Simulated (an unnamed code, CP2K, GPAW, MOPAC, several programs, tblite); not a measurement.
# What each method gives for AlGaBi2 (ordering on zincblende)

AlGaBi2 as one 4-atom ordering (P-4m2) on the zincblende lattice, relaxed with r2SCAN in the unnamed code, was computed with several methods. The symmetry is P-4m2 (No. 115, tetragonal); a = 4.514 Å, c = 6.337 Å in the conventional setting, 32.29 Å³ an atom. Around Al lie 4 Bi at 2.76 Å; around Bi lie 2 Ga at 2.76 Å and 2 Al at 2.76 Å; around Ga lie 4 Bi at 2.76 Å. Simulation only: spin-unpolarised, and no claim that this is the phase found in nature.

```cif
data_structure
_symmetry_space_group_name_H-M 'P-4m2'
_symmetry_Int_Tables_number 115
_cell_length_a 4.5144
_cell_length_b 4.5144
_cell_length_c 6.3372
_cell_angle_alpha 90.000
_cell_angle_beta 90.000
_cell_angle_gamma 90.000
_cell_volume 129.15
loop_
_atom_site_label
_atom_site_type_symbol
_atom_site_symmetry_multiplicity
_atom_site_Wyckoff_symbol
_atom_site_fract_x
_atom_site_fract_y
_atom_site_fract_z
_atom_site_occupancy
Al1 Al 1 a 0.00000 0.00000 0.00000 1
Bi1 Bi 2 g 0.00000 0.50000 0.25037 1
Ga1 Ga 1 c 0.50000 0.50000 0.50000 1
```

Gaps and times are for a single point on this cell; volume and bulk modulus come from each method's own relaxation or energy curve at fixed shape, which is too stiff where a cell has free coordinates or axes. Times are rough, from shared hosts (Arm Neoverse N1), and each method has its own mesh and cell size. A double dagger marks a value from a curve with shape and coordinates held. PM6 (MOPAC) and PM7 (MOPAC): levels, charges or heat of formation failed a check of plausibility, so no values are given. PM6 (MOPAC), PM7 (MOPAC), GFN1-xTB (tblite), GFN2-xTB (tblite) treat a cluster of cells at its zone centre, which samples few k points: where these miss a band edge, the gap comes out too large for that reason alone. Gaps from k meshes are read at a limited set of points (mesh, symmetry points, PBE's band edges), so each method's own least gap may be somewhat smaller. xTB and the PM methods were fitted mostly to molecules, and can miss a solid's gap by electronvolts. Minimal bases can be far off for gaps. d marks a direct gap, i an indirect one (no mark: not told apart), a dash a value that wasn't computed or didn't pass its checks.

```csv
method,kind,gap (eV),own volume (Å³/atom),bulk modulus (GPa),atoms computed,processor time
PM6 (MOPAC),semi-empirical,–,–,–,32,–
GFN1-xTB (tblite),tight binding,0.03,–,–,32,–
light PBE (260 eV and a coarse mesh),light plane-wave,overlap 0.27,–,–,4,3 s
GFN2-xTB (tblite),tight binding,0,–,–,32,–
PBE/SZV (CP2K),small basis,0.05 d,33.89‡,41‡,4,–
PBE/single zeta (GPAW),small basis,overlap 0.24,–,–,4,–
PBE,semilocal,overlap 0.29,33.51,37‡,4,25 s
PM7 (MOPAC),semi-empirical,–,–,–,32,–
PBE/DZVP (CP2K),small basis,overlap 0.25,33.59‡,37‡,4,–
r2SCAN,semilocal,overlap 0.07,32.29,43‡,4,65 s
```

Volumes against r2SCAN's: PBE +3.8 %.

With PBE and r2SCAN the bands overlap or touch, or nearly. Semilocal functionals can close a real gap, so this doesn't show a metal; small gaps of other methods may in turn close between the points read or with spin-orbit coupling, and the solid may be a semimetal.

Spin-orbit coupling is left out; in compounds of Pb, Bi, Tl or Hg it can lower a gap by up to about 1 eV, split its edges or invert the bands.

The PAW potentials are those of the set soft_1; totals can't be set beside those of other sets.
